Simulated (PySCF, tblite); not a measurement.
# C₃H₇B₂BrO: geometry, infrared bands and NMR shifts

What infrared bands and NMR shifts should C₃H₇B₂BrO (`C=CB(C)OBBr`) show?

Programs: tblite 0.8.0 and PySCF 2.14.0, with density-fitted response routines of our own. Each step states its level of theory. These are calculated values for one molecule in the gas phase, unless marked as measured. Atoms are numbered from 0 throughout.

## (1) The starting structure

14 atoms, charge 0, multiplicity 1; geometry from: force field or distance geometry start.

Bonds of the start (Å): C0–C1 1.33, C1–B2 1.56, B2–C3 1.58, B2–O4 1.48, O4–B5 1.46, B5–Br6 2.00, C0–H7 1.09, C0–H8 1.08, C1–H9 1.09, C3–H10 1.12, C3–H11 1.11, C3–H12 1.11, B5–H13 1.18.

## (2) Relaxing the molecule with GFN2-xTB

What the job is given:

```
{"job": {"kind": "relax", "xc": "GFN2-xTB", "basis": "xTB"}, "charge": 0, "multiplicity": 1}
C      1.579700     1.657000    -0.374300
C      1.393300     0.365500    -0.125700
B      0.016000    -0.356600    -0.298100
C     -0.098000    -1.916300    -0.074300
O     -1.159400     0.387800    -0.790000
B     -1.883500     0.859300     0.386400
Br    -3.393800    -0.208400     1.134900
H      0.760600     2.288400    -0.720100
H      2.552300     2.109400    -0.232100
H      2.237700    -0.229200     0.234200
H      0.125600    -2.155800     0.994200
H      0.626600    -2.450200    -0.718200
H     -1.127200    -2.273700    -0.295900
H     -1.630500     1.922400     0.841900
```

On the command line:

```console
> OMP_NUM_THREADS=1 python probes_run.py task.json out
```

The driver reads the jobs from task.json and runs them one after another.

Log:

```text
step      E/eV     max force
  0    -561.86410    4.353
  1    -562.26757    2.800
  2    -562.45042    3.525
  3    -562.56159    0.864
  4    -562.59589    0.517
  5    -562.61516    0.515
  6    -562.62986    0.515
  7    -562.67085    0.512
  8    -562.70228    0.486
  9    -562.72669    0.386
 10    -562.75304    0.426
 11    -562.78408    0.424
 12    -562.80947    0.406
 13    -562.82675    0.354
 14    -562.83828    0.296
 15    -562.85147    0.310
 16    -562.86820    0.344
 17    -562.88417    0.304
 18    -562.89580    0.229
 19    -562.90697    0.270
 20    -562.92032    0.285
 21    -562.93614    0.360
 22    -562.95286    0.355
 23    -562.96264    0.391
 24    -562.97668    0.288
 25    -562.98639    0.290
 26    -563.01180    0.311
 27    -563.02474    0.343
 28    -563.03605    0.259
 29    -563.04511    0.258
 30    -563.05458    0.295
 31    -563.06232    0.231
 32    -563.06854    0.275
 33    -563.07384    0.192
 34    -563.07818    0.154
 35    -563.08292    0.160
 36    -563.08600    0.161
 37    -563.08990    0.148
 38    -563.09446    0.168
 39    -563.10177    0.239
 40    -563.11082    0.304
 41    -563.12036    0.300
 42    -563.13079    0.282
 43    -563.14188    0.307
 44    -563.15338    0.416
 45    -563.16892    0.304
 46    -563.18557    0.289
 47    -563.20144    0.308
 48    -563.21224    0.308
 49    -563.22719    0.314
 50    -563.23592    0.438
 51    -563.24641    0.293
 52    -563.25929    0.325
 53    -563.27519    0.243
 54    -563.28425    0.254
 55    -563.28695    0.159
 56    -563.28964    0.169
 57    -563.29284    0.150
 58    -563.29612    0.188
 59    -563.30061    0.135
 60    -563.30340    0.136
 61    -563.31002    0.159
 62    -563.31577    0.155
 63    -563.32191    0.175
 64    -563.32695    0.201
 65    -563.33064    0.273
 66    -563.33804    0.236
 67    -563.34511    0.229
 68    -563.35448    0.215
 69    -563.35916    0.193
 70    -563.36572    0.185
 71    -563.37119    0.195
 72    -563.37684    0.307
 73    -563.38256    0.194
 74    -563.38846    0.321
 75    -563.39426    0.157
 76    -563.39805    0.136
 77    -563.40102    0.176
 78    -563.40291    0.102
 79    -563.40454    0.090
 80    -563.40577    0.095
 81    -563.40727    0.148
 82    -563.40975    0.144
 83    -563.41273    0.155
 84    -563.41618    0.153
 85    -563.41990    0.139
 86    -563.42320    0.139
 87    -563.42559    0.099
 88    -563.42735    0.090
 89    -563.42842    0.084
 90    -563.42916    0.093
 91    -563.42977    0.083
 92    -563.43029    0.071
 93    -563.43095    0.056
 94    -563.43167    0.053
 95    -563.43244    0.056
 96    -563.43305    0.045
 97    -563.43337    0.034
 98    -563.43355    0.048
 99    -563.43371    0.043
100    -563.43391    0.047
101    -563.43421    0.036
102    -563.43453    0.033
103    -563.43481    0.028
104    -563.43499    0.031
105    -563.43512    0.031
106    -563.43522    0.027
107    -563.43532    0.023
108    -563.43542    0.022
109    -563.43554    0.031
110    -563.43572    0.042
111    -563.43600    0.041
112    -563.43636    0.054
113    -563.43675    0.074
114    -563.43717    0.067
115    -563.43759    0.052
116    -563.43796    0.040
117    -563.43818    0.028
118    -563.43828    0.020
119    -563.43833    0.016
120    -563.43838    0.015
121    -563.43843    0.014
122    -563.43849    0.018
123    -563.43856    0.022
124    -563.43869    0.030
125    -563.43891    0.036
126    -563.43933    0.046
127    -563.44013    0.067
128    -563.44124    0.091
129    -563.44234    0.089
130    -563.44288    0.168
131    -563.44362    0.052
132    -563.44393    0.047
133    -563.44416    0.060
134    -563.44437    0.061
135    -563.44466    0.065
136    -563.44487    0.042
137    -563.44506    0.036
138    -563.44522    0.035
139    -563.44531    0.027
140    -563.44534    0.038
141    -563.44534    0.036
142    -563.44539    0.005
```

Along the way: (not every step is listed)

```
step  energy from step 0 (eV)  largest force (eV/Å)
   0                   0.0000                4.3529
   1                  -0.4035                2.8000
   2                  -0.5863                3.5254
   3                  -0.6975                0.8644
   4                  -0.7318                0.5170
   5                  -0.7511                0.5147
   6                  -0.7658                0.5146
   7                  -0.8067                0.5124
   8                  -0.8382                0.4864
  20                  -1.0562                0.2849
  32                  -1.2044                0.2747
  44                  -1.2893                0.4157
  56                  -1.4255                0.1689
  68                  -1.4904                0.2154
  80                  -1.5417                0.0952
  92                  -1.5662                0.0715
 104                  -1.5709                0.0307
 116                  -1.5739                0.0395
 128                  -1.5771                0.0906
 137                  -1.5810                0.0362
 138                  -1.5811                0.0350
 139                  -1.5812                0.0273
 140                  -1.5812                0.0379
 141                  -1.5812                0.0361
 142                  -1.5813                0.0055
```

Distances of close pairs at the start and the end, largest changes first:

```
  bond  before (Å)  after (Å)  change (Å)
 O4–B5       1.460      1.288      -0.172
 B2–O4       1.476      1.322      -0.154
B5–Br6       1.995      1.907      -0.089
C3–H10       1.118      1.089      -0.028
C3–H12       1.112      1.087      -0.024
C3–H11       1.107      1.087      -0.020
 C0–H7       1.090      1.080      -0.010
 B2–C3       1.580      1.590      +0.010
```

The final coordinates are the input of the step that follows.

## (3) Infrared spectrum with GFN2-xTB

What the job is given:

```
{"job": {"kind": "ir", "xc": "GFN2-xTB", "basis": "xTB"}, "charge": 0, "multiplicity": 1}
C      1.567181     1.603276    -0.040086
C      1.428081     0.288706    -0.178170
B      0.047214    -0.462047    -0.154610
C     -0.026844    -2.045189    -0.284060
O     -1.063862     0.240881    -0.015506
B     -2.092567     0.962716     0.265821
Br    -2.557716     1.237751     2.094168
H      0.713034     2.250417     0.094438
H      2.526861     2.095861    -0.051357
H      2.325589    -0.304431    -0.307576
H      0.281602    -2.505888     0.653602
H      0.648413    -2.419700    -1.049186
H     -1.028111    -2.405707    -0.507328
H     -2.769551     1.462883    -0.557251
```

Log:

```text
mode    cm-1     km/mol
  1      35.3      2.35
  2      50.2      1.62
  3      64.7      0.57
  4      69.2      1.17
  5     141.4      5.75
  6     201.4      0.92
  7     280.9      4.30
  8     333.8      1.24
  9     356.4      6.97
 10     500.4      4.36
 11     568.6     11.56
 12     620.0     20.81
 13     673.9     21.66
 14     717.8     85.20
 15     849.2     43.20
 16     859.7     38.12
 17     930.7     14.99
 18     998.7     31.28
 19    1038.5     15.35
 20    1059.8    166.62
 21    1098.3    133.19
 22    1201.4     30.74
 23    1293.4      8.25
 24    1383.3     35.35
 25    1415.3     10.88
 26    1483.9     12.51
 27    1488.7     15.14
 28    1555.5    646.04
 29    1658.2     41.78
 30    2572.9    110.70
 31    3013.8     17.95
 32    3038.8     26.79
 33    3041.7      6.92
 34    3045.7     50.86
 35    3075.6     35.47
 36    3096.8     62.99
```

The strongest bands and the atoms that carry them (share of the mass-weighted mode):

```
cm⁻¹  km/mol                                 atoms
 718    85.2                     H13 66 %, B5 30 %
 849    43.2  H10 28 %, H12 27 %, C3 17 %, B2 14 %
1060   166.6                              H13 70 %
1098   133.2                      B2 63 %, C3 12 %
1556   646.0             O4 55 %, B5 26 %, B2 14 %
2573   110.7                              H13 92 %
3046    50.9                     H9 77 %, H11 12 %
3097    63.0                      H8 68 %, H7 20 %
```

## (4) Nuclear shieldings: PBE0/pcSseg-1

Same as in step 3 but for these lines:

```diff
@@ -1,2 +1,2 @@
-{"job": {"kind": "ir", "xc": "GFN2-xTB", "basis": "xTB"}, "charge": 0, "multiplicity": 1}
+{"job": {"kind": "nmr", "xc": "PBE0", "basis": "pcSseg-1"}, "charge": 0, "multiplicity": 1}
 C      1.567181     1.603276    -0.040086
```

With the program's defaults for keys left out, this is: GIAO PBE0/pcSseg-1 NMR shielding, non-relativistic, gas phase.

Log:

```text
coarse grid: 55720 points
cycle   1  E = -2816.7278854639  dE = -3.614e-01  |g| = 9.514e-01  |ddm| = 3.305e+00
cycle   2  E = -2816.6155721871  dE =  1.123e-01  |g| = 1.084e+00  |ddm| = 1.003e+00
cycle   3  E = -2816.8118123591  dE = -1.962e-01  |g| = 2.924e-01  |ddm| = 7.742e-01
cycle   4  E = -2816.8266464108  dE = -1.483e-02  |g| = 6.253e-02  |ddm| = 1.940e-01
cycle   5  E = -2816.8275181530  dE = -8.717e-04  |g| = 1.729e-02  |ddm| = 5.355e-02
cycle   6  E = -2816.8275805594  dE = -6.241e-05  |g| = 6.618e-03  |ddm| = 1.494e-02
cycle   7  E = -2816.8275907046  dE = -1.015e-05  |g| = 1.611e-03  |ddm| = 5.715e-03
cycle   8  E = -2816.8275912914  dE = -5.868e-07  |g| = 3.976e-04  |ddm| = 1.401e-03
final grid: 117928 points
cycle   9  E = -2816.8275691491  dE =  3.764e-09  |g| = 5.496e-04  |ddm| = 1.398e-03
cycle  10  E = -2816.8275690730  dE =  7.619e-08  |g| = 7.820e-04  |ddm| = 1.162e-03
cycle  11  E = -2816.8275692199  dE = -1.469e-07  |g| = 9.763e-05  |ddm| = 6.650e-04
cycle  12  E = -2816.8275692222  dE = -2.333e-09  |g| = 8.341e-06  |ddm| = 7.452e-05
cycle  13  E = -2816.8275692222  dE = -9.550e-12  |g| = 2.934e-06  |ddm| = 1.018e-05
converged SCF energy = -2816.8275692222

GIAO shielding tensors (ppm)
atom      isotropic    diamagn.    paramagn.     s11        s22        s33       span
  0 C       41.527     254.925    -213.398    -83.156     36.049    171.687    254.843
  1 C       43.563     259.814    -216.251    -77.200     36.300    171.588    248.788
  2 B       59.285     193.371    -134.086      6.845     70.232    100.777     93.932
  3 C      178.386     253.674     -75.288    166.914    174.169    194.076     27.163
  4 O       46.508     390.112    -343.604    -44.522     74.759    109.287    153.809
  5 B       65.934     194.560    -128.626     35.599     61.626    100.577     64.978
  6 Br    2287.984    3125.335    -837.351   1742.096   2393.573   2728.282    986.186
  7 H       25.346      32.548      -7.201     22.206     24.628     29.205      6.999
  8 H       25.183      28.880      -3.697     22.964     24.610     27.975      5.010
  9 H       25.113      32.075      -6.962     22.019     24.627     28.693      6.674
 10 H       30.857      30.263       0.594     27.770     28.492     36.309      8.539
 11 H       30.868      30.433       0.435     27.005     28.774     36.824      9.820
 12 H       31.212      30.538       0.674     26.811     30.237     36.588      9.777
 13 H       25.694      28.826      -3.132     22.406     23.689     30.986      8.579
```

Run time: 48 s. Hardware: 1 thread of Arm Neoverse N1, shared host; peak memory 0.75 GiB.

The references, computed at this level on geometries of the same kind, shield at (ppm): ¹H TMS 31.72, ¹³C TMS 186.9, ¹⁷O H2O 336.1, ¹¹B BF3·OEt2 100.1, ⁷⁹Br HBr 2622. Their shielding less the atom's gives the shift. The references are single molecules in the gas phase, so shifts against H2O, NH3, PH3, H3PO4 or CFCl3 are not on the usual liquid scales and can be off by tens of ppm. Atoms listed in one row are averaged.

```
        atoms                              environment  σ (ppm)  δ (ppm)  δ scaled to CDCl3
           C0                     terminal =CH2 carbon     41.5    145.4              140.0
           C1                                alkene CH     43.6    143.4              138.0
           C3                methyl carbon bonded to B    178.4      8.5                6.4
           H9                 hydrogen on an alkene CH    25.11     6.60               6.33
           H8       hydrogen on a terminal =CH2 carbon    25.18     6.53               6.27
           H7       hydrogen on a terminal =CH2 carbon    25.35     6.37               6.11
          H13      hydrogen on a boron bonded to Br, O    25.69     6.02                  –
H10, H11, H12  hydrogen on a methyl carbon bonded to B    30.98     0.74               0.80
           B2                   boron bonded to 2 C, O     59.3     40.8                  –
           B5                 boron bonded to Br, O, H     65.9     34.1                  –
           O4                     oxygen bonded to 2 B     46.5    289.6                  –
          Br6                      bromine bonded to B     2288      334                  –
```

The scaled column applies a straight-line fit of computed shieldings to shifts measured in CDCl3, with any fitted terms for Cl, Br or S neighbours (root-mean-square error 0.16 ppm for H, 1.9 ppm for C).

The run also stored atomic charges by several schemes (e):

```
atoms  Mulliken    IAO  Hirshfeld  ESP fit
   C0     -0.13  -0.24      -0.07    -0.38
   C1     -0.42  -0.29      -0.12    -0.30
   B2      0.57   0.41       0.24     0.47
   C3     -0.53  -0.59      -0.20    -0.73
   O4     -0.33  -0.32      -0.16    -0.04
   B5      0.34   0.16       0.18     0.06
  Br6     -0.26  -0.06      -0.09    -0.13
```

Mayer bond orders: C0–C1 1.97, C1–B2 0.96, B2–C3 1.04, B2–O4 1.08, O4–B5 1.25, B5–Br6 1.09.

## (5) Summary of results

```
                                                              quantity                             value
                             strongest single infrared mode (GFN2-xTB)             1556 cm⁻¹, 646 km/mol
                                          zero-point energy (GFN2-xTB)                     62.6 kcal/mol
                                ¹³C shifts against TMS (PBE0/pcSseg-1)             145.4, 143.4, 8.5 ppm
¹H shifts against TMS (PBE0/pcSseg-1, means over atoms taken as alike)  6.60, 6.53, 6.37, 6.02, 0.74 ppm
                           ¹¹B shifts against BF3·OEt2 (PBE0/pcSseg-1)                    40.8, 34.1 ppm
                                ¹⁷O shifts against H2O (PBE0/pcSseg-1)                         289.6 ppm
                               ⁷⁹Br shifts against HBr (PBE0/pcSseg-1)                           334 ppm
```

The optimisation took 142 steps and gained 1.581 eV; among the close pairs (by a distance rule), O4–B5 changed most, from 1.460 to 1.288 Å. All 36 modes are real, so the xTB geometry is a minimum. The strongest single mode, at 1556 cm⁻¹, moves mainly O4. Unscaled tight-binding wavenumbers are off by several per cent, some by more. Its intensities can rank the bands wrongly. The most deshielded carbon is C0 (terminal =CH2 carbon), at 145.4 ppm: the olefinic region. H9 (hydrogen on an alkene CH) lies farthest downfield among hydrogen, at 6.60 ppm; attached to an sp2 carbon and in the plane of the double bond. At PBE0/pcSseg-1: The largest span, 986 ppm, is at Br6, where the paramagnetic term is -837 ppm. Spin-orbit coupling is left out, which matters for shieldings and couplings at and beside the heavy atoms.
